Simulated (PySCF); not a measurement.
# C₄H₇NSi: a tour of settings, part 2 of 2

PySCF 2.14.0. Atoms count from 0. Earlier steps stand in the parts before.

### 4 Nuclear shieldings: X3LYP/pcSseg-1

What the job is given:

```
{"job": {"kind": "nmr", "xc": "X3LYP", "basis": "pcSseg-1", "pop": true}, "charge": 0, "multiplicity": 1}
C      2.841142     1.421984     0.138665
C      2.265892     0.404023    -0.140572
C      1.564559    -0.786175    -0.461304
N      0.387708    -1.075757    -0.130670
Si    -0.855293    -0.293263     0.762950
C     -2.271563    -0.079106    -0.480829
H      3.353360     2.307548     0.377338
H      2.135141    -1.503841    -1.058127
H     -0.550526     1.003389     1.386385
H     -1.175633    -1.291215     1.785895
H     -3.176584     0.232390     0.030793
H     -2.039836     0.670905    -1.231645
H     -2.482755    -1.010395    -0.996607
```

With the program's defaults for keys left out, this is: GIAO X3LYP/pcSseg-1 NMR shielding, non-relativistic, gas phase.

The program printed:

```text
coarse grid: 11376 points
cycle   1  E = -500.5326786743  dE =  6.459e-01  |g| = 5.815e-01  |ddm| = 3.416e+00
cycle   2  E = -500.4156828780  dE =  1.170e-01  |g| = 9.146e-01  |ddm| = 1.543e+00
cycle   3  E = -500.6038089236  dE = -1.881e-01  |g| = 2.015e-01  |ddm| = 1.079e+00
cycle   4  E = -500.6133566385  dE = -9.548e-03  |g| = 4.100e-02  |ddm| = 2.019e-01
cycle   5  E = -500.6136838584  dE = -3.272e-04  |g| = 2.056e-02  |ddm| = 4.947e-02
cycle   6  E = -500.6137761663  dE = -9.231e-05  |g| = 8.764e-03  |ddm| = 2.047e-02
cycle   7  E = -500.6137946181  dE = -1.845e-05  |g| = 1.772e-03  |ddm| = 6.773e-03
cycle   8  E = -500.6137954355  dE = -8.174e-07  |g| = 2.731e-04  |ddm| = 1.793e-03
final grid: 105360 points
cycle   9  E = -500.6576217246  dE = -1.963e-05  |g| = 4.859e-03  |ddm| = 1.852e-02
cycle  10  E = -500.6576188360  dE =  2.889e-06  |g| = 5.978e-03  |ddm| = 1.145e-02
cycle  11  E = -500.6576272814  dE = -8.445e-06  |g| = 1.376e-03  |ddm| = 6.365e-03
cycle  12  E = -500.6576277092  dE = -4.278e-07  |g| = 3.005e-04  |ddm| = 1.259e-03
cycle  13  E = -500.6576277293  dE = -2.019e-08  |g| = 7.897e-05  |ddm| = 3.510e-04
cycle  14  E = -500.6576277303  dE = -9.421e-10  |g| = 5.259e-05  |ddm| = 1.032e-04
cycle  15  E = -500.6576277310  dE = -6.606e-10  |g| = 1.307e-05  |ddm| = 4.221e-05
converged SCF energy = -500.6576277310

GIAO shielding tensors (ppm)
atom      isotropic    diamagn.    paramagn.     s11        s22        s33       span
  0 C       95.011     257.476    -162.465     41.370     44.878    198.784    157.414
  1 C      101.088     262.532    -161.444      1.247      7.838    294.179    292.932
  2 C       24.856     248.210    -223.355    -68.227     21.265    121.529    189.756
  3 N     -171.760     331.679    -503.439   -577.555   -219.387    281.660    859.215
  4 Si     382.177     881.500    -499.324    347.720    374.553    424.257     76.538
  5 C      185.807     251.690     -65.883    177.459    187.235    192.728     15.269
  6 H       29.009      33.946      -4.937     25.227     25.810     35.989     10.762
  7 H       23.359      26.618      -3.259     19.686     23.868     26.522      6.836
  8 H       26.557      31.360      -4.803     23.379     25.807     30.485      7.106
  9 H       26.756      30.004      -3.249     24.178     24.823     31.266      7.088
 10 H       31.764      29.205       2.560     28.020     28.383     38.890     10.870
 11 H       31.537      32.024      -0.486     27.478     29.386     37.748     10.271
 12 H       31.145      30.244       0.901     27.262     28.278     37.895     10.634
```

Run time: 11 s. Hardware: 1 thread of AMD EPYC 9R14, shared host; peak memory 0.73 GiB.

This run: δ C2 157.3, C0 87.2, C1 81.1, C5 -3.6, H7 8.45, H8 5.15 ppm (means over like atoms).

### 5 Shielding tensors: revPBE/pcSseg-1

The job, as its differences from that of step 4:

```diff
@@ -1,2 +1,2 @@
-{"job": {"kind": "nmr", "xc": "X3LYP", "basis": "pcSseg-1", "pop": true}, "charge": 0, "multiplicity": 1}
+{"job": {"kind": "nmr", "xc": "revPBE", "basis": "pcSseg-1", "pop": true, "scf": {"damp": 0.1}}, "charge": 0, "multiplicity": 1}
 C      2.841142     1.421984     0.138665
```

Level: GIAO revPBE/pcSseg-1 NMR shielding, non-relativistic, gas phase.

The program printed:

```text
damping 0.10 in the first 6 cycles
final grid: 105360 points
cycle   1  E = -500.5480341693  dE =  5.640e-01  |g| = 6.533e-01  |ddm| = 3.467e+00
cycle   2  E = -500.3786184939  dE =  1.694e-01  |g| = 1.044e+00  |ddm| = 1.854e+00
cycle   3  E = -499.7853416031  dE =  5.933e-01  |g| = 1.969e+00  |ddm| = 2.549e+00
cycle   4  E = -495.6651524559  dE =  4.120e+00  |g| = 3.383e+00  |ddm| = 4.963e+00
cycle   5  E = -466.2053922127  dE =  2.946e+01  |g| = 9.227e+00  |ddm| = 2.088e+01
cycle   6  E = -310.5221475411  dE =  1.557e+02  |g| = 1.999e+01  |ddm| = 4.266e+01
cycle   7  E = -326.6167168752  dE = -1.609e+01  |g| = 1.589e+01  |ddm| = 4.800e+01
cycle   8  E = -415.4462767589  dE = -8.883e+01  |g| = 1.564e+01  |ddm| = 8.069e+01
cycle   9  E = -466.0557139590  dE = -5.061e+01  |g| = 6.509e+00  |ddm| = 8.692e+01
cycle  10  E = -436.0234316663  dE =  3.003e+01  |g| = 1.221e+01  |ddm| = 4.418e+01
cycle  11  E = -456.6270016555  dE = -2.060e+01  |g| = 9.655e+00  |ddm| = 1.907e+01
cycle  12  E = -466.7105682384  dE = -1.008e+01  |g| = 8.399e+00  |ddm| = 1.474e+01
cycle  13  E = -477.6020444283  dE = -1.089e+01  |g| = 7.446e+00  |ddm| = 9.780e+00
cycle  14  E = -482.3270794222  dE = -4.725e+00  |g| = 6.072e+00  |ddm| = 1.202e+01
cycle  15  E = -486.3886176185  dE = -4.062e+00  |g| = 4.829e+00  |ddm| = 2.525e+01
cycle  16  E = -474.1113663116  dE =  1.228e+01  |g| = 6.046e+00  |ddm| = 1.199e+01
cycle  17  E = -492.9968351998  dE = -1.889e+01  |g| = 4.064e+00  |ddm| = 1.246e+01
cycle  18  E = -492.2917196794  dE =  7.051e-01  |g| = 4.255e+00  |ddm| = 2.750e+01
cycle  19  E = -500.0407680019  dE = -7.749e+00  |g| = 1.441e+00  |ddm| = 2.705e+01
cycle  20  E = -500.3226271352  dE = -2.819e-01  |g| = 1.081e+00  |ddm| = 1.860e+00
cycle  21  E = -500.6295139175  dE = -3.069e-01  |g| = 2.808e-01  |ddm| = 1.062e+00
cycle  22  E = -500.6478306348  dE = -1.832e-02  |g| = 1.570e-01  |ddm| = 4.116e-01
cycle  23  E = -500.6526524617  dE = -4.822e-03  |g| = 1.069e-01  |ddm| = 2.125e-01
cycle  24  E = -500.6548182744  dE = -2.166e-03  |g| = 4.656e-02  |ddm| = 1.001e-01
cycle  25  E = -500.6554070328  dE = -5.888e-04  |g| = 9.536e-03  |ddm| = 5.793e-02
cycle  26  E = -500.6554296303  dE = -2.260e-05  |g| = 3.564e-03  |ddm| = 1.007e-02
cycle  27  E = -500.6554323215  dE = -2.691e-06  |g| = 1.210e-03  |ddm| = 4.867e-03
cycle  28  E = -500.6554327453  dE = -4.238e-07  |g| = 1.567e-04  |ddm| = 1.834e-03
cycle  29  E = -500.6554327520  dE = -6.766e-09  |g| = 4.812e-05  |ddm| = 2.833e-04
cycle  30  E = -500.6554327525  dE = -4.779e-10  |g| = 1.541e-05  |ddm| = 5.791e-05
converged SCF energy = -500.6554327525

GIAO shielding tensors (ppm)
atom      isotropic    diamagn.    paramagn.     s11        s22        s33       span
  0 C       97.989     255.157    -157.169     47.977     51.134    194.855    146.878
  1 C      101.613     260.939    -159.325      7.675     12.913    284.252    276.578
  2 C       30.039     247.941    -217.902    -52.810     23.751    119.176    171.985
  3 N     -151.019     330.852    -481.871   -531.269   -200.112    278.325    809.594
  4 Si     382.955     882.491    -499.536    347.352    375.911    425.602     78.250
  5 C      186.232     251.975     -65.742    178.045    187.931    192.721     14.676
  6 H       28.939      34.473      -5.534     25.319     25.929     35.569     10.250
  7 H       23.119      26.947      -3.827     19.568     23.361     26.428      6.860
  8 H       26.261      31.140      -4.878     23.113     25.467     30.205      7.092
  9 H       26.537      29.916      -3.379     24.012     24.632     30.967      6.955
 10 H       31.676      29.149       2.528     27.961     28.367     38.701     10.740
 11 H       31.460      31.893      -0.433     27.444     29.359     37.576     10.133
 12 H       31.100      30.181       0.918     27.272     28.246     37.781     10.509
```

Run time: 26 s. Hardware: 1 thread of AMD EPYC 9R14, shared host; peak memory 0.63 GiB.

Key values: δ C2 152.7, C0 84.7, C1 81.1, C5 -3.5, H7 8.65, H8 5.37 ppm (means over like atoms).

### 6 NMR shieldings: BHandHLYP/pcSseg-1

The job, as its differences from that of step 5:

```diff
@@ -1,2 +1,2 @@
-{"job": {"kind": "nmr", "xc": "revPBE", "basis": "pcSseg-1", "pop": true, "scf": {"damp": 0.1}}, "charge": 0, "multiplicity": 1}
+{"job": {"kind": "nmr", "xc": "BHandHLYP", "basis": "pcSseg-1", "pop": true, "scf": {"conv": 1e-15, "max_cycle": 55}}, "charge": 0, "multiplicity": 1}
 C      2.841142     1.421984     0.138665
```

Level: GIAO BHandHLYP/pcSseg-1 NMR shielding, non-relativistic, gas phase.

The program printed:

```text
final grid: 105360 points
cycle   1  E = -500.5759641623  dE =  7.763e-01  |g| = 4.847e-01  |ddm| = 3.357e+00
cycle   2  E = -500.5686177996  dE =  7.346e-03  |g| = 5.615e-01  |ddm| = 9.697e-01
cycle   3  E = -500.6351182862  dE = -6.650e-02  |g| = 9.056e-02  |ddm| = 5.539e-01
cycle   4  E = -500.6368911980  dE = -1.773e-03  |g| = 3.743e-02  |ddm| = 1.002e-01
cycle   5  E = -500.6372325048  dE = -3.413e-04  |g| = 7.620e-03  |ddm| = 4.432e-02
cycle   6  E = -500.6372451897  dE = -1.268e-05  |g| = 3.574e-03  |ddm| = 1.086e-02
cycle   7  E = -500.6372485426  dE = -3.353e-06  |g| = 1.621e-03  |ddm| = 3.808e-03
cycle   8  E = -500.6372493055  dE = -7.629e-07  |g| = 4.559e-04  |ddm| = 2.031e-03
cycle   9  E = -500.6372493971  dE = -9.162e-08  |g| = 8.762e-05  |ddm| = 9.701e-04
cycle  10  E = -500.6372494033  dE = -6.189e-09  |g| = 2.861e-05  |ddm| = 2.141e-04
cycle  11  E = -500.6372494040  dE = -7.178e-10  |g| = 1.261e-05  |ddm| = 6.437e-05
cycle  12  E = -500.6372494041  dE = -1.537e-10  |g| = 4.412e-06  |ddm| = 2.845e-05
cycle  13  E = -500.6372494042  dE = -1.091e-11  |g| = 1.182e-06  |ddm| = 7.873e-06
cycle  14  E = -500.6372494042  dE = -2.274e-13  |g| = 3.327e-07  |ddm| = 2.341e-06
cycle  15  E = -500.6372494042  dE = -4.547e-13  |g| = 1.768e-07  |ddm| = 6.897e-07
cycle  16  E = -500.6372494042  dE =  1.137e-12  |g| = 1.149e-07  |ddm| = 2.077e-07
cycle  17  E = -500.6372494042  dE = -1.251e-12  |g| = 3.016e-08  |ddm| = 9.734e-08
cycle  18  E = -500.6372494042  dE = -1.137e-13  |g| = 2.037e-08  |ddm| = 2.048e-08
cycle  19  E = -500.6372494042  dE = -1.364e-12  |g| = 1.333e-08  |ddm| = 1.004e-08
cycle  20  E = -500.6372494042  dE =  1.137e-12  |g| = 9.345e-09  |ddm| = 5.872e-09
cycle  21  E = -500.6372494042  dE =  1.364e-12  |g| = 5.251e-09  |ddm| = 1.051e-08
cycle  22  E = -500.6372494042  dE = -2.046e-12  |g| = 8.873e-09  |ddm| = 1.054e-08
cycle  23  E = -500.6372494042  dE =  2.842e-12  |g| = 3.136e-09  |ddm| = 7.751e-09
cycle  24  E = -500.6372494042  dE = -7.958e-13  |g| = 6.704e-09  |ddm| = 4.502e-09
cycle  25  E = -500.6372494042  dE = -1.592e-12  |g| = 1.225e-08  |ddm| = 8.729e-09
cycle  26  E = -500.6372494042  dE =  1.819e-12  |g| = 5.646e-09  |ddm| = 4.820e-09
cycle  27  E = -500.6372494042  dE =  0.000e+00  |g| = 1.887e-09  |ddm| = 2.932e-09
converged SCF energy = -500.6372494042

GIAO shielding tensors (ppm)
atom      isotropic    diamagn.    paramagn.     s11        s22        s33       span
  0 C       96.970     259.062    -162.092     42.212     45.679    203.019    160.807
  1 C      107.291     263.285    -155.994      4.527     13.171    304.175    299.648
  2 C       27.985     246.972    -218.987    -75.059     29.111    129.904    204.963
  3 N     -173.736     331.382    -505.118   -587.212   -222.551    288.556    875.767
  4 Si     398.675     880.197    -481.522    366.843    391.260    437.923     71.080
  5 C      189.745     252.719     -62.974    181.946    190.553    196.735     14.789
  6 H       28.944      33.547      -4.603     24.951     25.536     36.343     11.392
  7 H       23.631      26.720      -3.089     19.958     24.472     26.464      6.506
  8 H       26.883      31.393      -4.510     23.639     26.161     30.850      7.211
  9 H       27.000      29.962      -2.962     24.327     25.031     31.640      7.313
 10 H       31.877      29.320       2.557     27.970     28.344     39.315     11.345
 11 H       31.628      32.188      -0.560     27.396     29.356     38.132     10.736
 12 H       31.222      30.368       0.854     27.138     28.265     38.264     11.127
```

It took 15 s on 1 thread of AMD EPYC 9R14, shared host; peak memory 0.73 GiB.

Despite a needlessly tight threshold, the SCF converged in 27 cycles.

This run: δ C2 158.6, C0 89.6, C1 79.3, C5 -3.2, H7 8.26, H8 4.95 ppm (means over like atoms).

### 7 Side by side: NMR shifts

Isotropic shieldings (ppm) of some atoms, chosen among heavy atoms and hydrogens apart, means over like atoms, with basis size and wall time:

| run | C2 | C1 | C5 | H8 | H10 | N3 | Si4 | functions | time |
| --- | --- | --- | --- | --- | --- | --- | --- | --- | --- |
| BP86/pcSseg-0 in dimethylsulfoxide | 30.6 | 109.0 | 195.7 | 27.43 | 32.71 | -156.6 | 388.5 | 72 | 3.7 s |
| X3LYP/pcSseg-1 | 24.9 | 101.1 | 185.8 | 26.66 | 31.48 | -171.8 | 382.2 | 144 | 11 s |
| revPBE/pcSseg-1 | 30.0 | 101.6 | 186.2 | 26.40 | 31.41 | -151.0 | 383.0 | 144 | 26 s |
| BHandHLYP/pcSseg-1 | 28.0 | 107.3 | 189.7 | 26.94 | 31.58 | -173.7 | 398.7 | 144 | 15 s |

### 8 Outcome

What follows sums up all 2 parts.

```
                                                                                 quantity                                                                                   value
shieldings of C, H (BP86/pcSseg-0, dimethylsulfoxide, a mean where the table joins atoms)  C2 30.6, C0 96.8, C1 109.0, C5 195.7, H7 24.0, H8 27.4, H6 29.6, H10 32.7 ppm and more
                                          largest coupling of the table (B97-2/def2-TZVP)                                                                 1J(C,H) C0–H6, 240.8 Hz
                                                             range of the shielding of N3                                                                    -173.7 to -151.0 ppm
```

**Reading.** Single values in the summary come from the first sound run of each kind (BP86/pcSseg-0; B97-2/def2-TZVP), which need not be the best level. At BP86/pcSseg-0: The largest span, 909 ppm, is at N3, where the paramagnetic term is -500 ppm. In the run at B97-2/def2-TZVP, the largest coupling of the table is C0–H6, 240.8 Hz, of which the Fermi-contact term gives 242.3 Hz. Couplings across rotatable bonds belong to this one conformer; where others are populated, the observed values are averages. Across the 4 runs the shielding of N3 moves most, between -173.7 (BHandHLYP/pcSseg-1) and -151.0 ppm (revPBE/pcSseg-1). Couplings from bases without tight functions are rough.
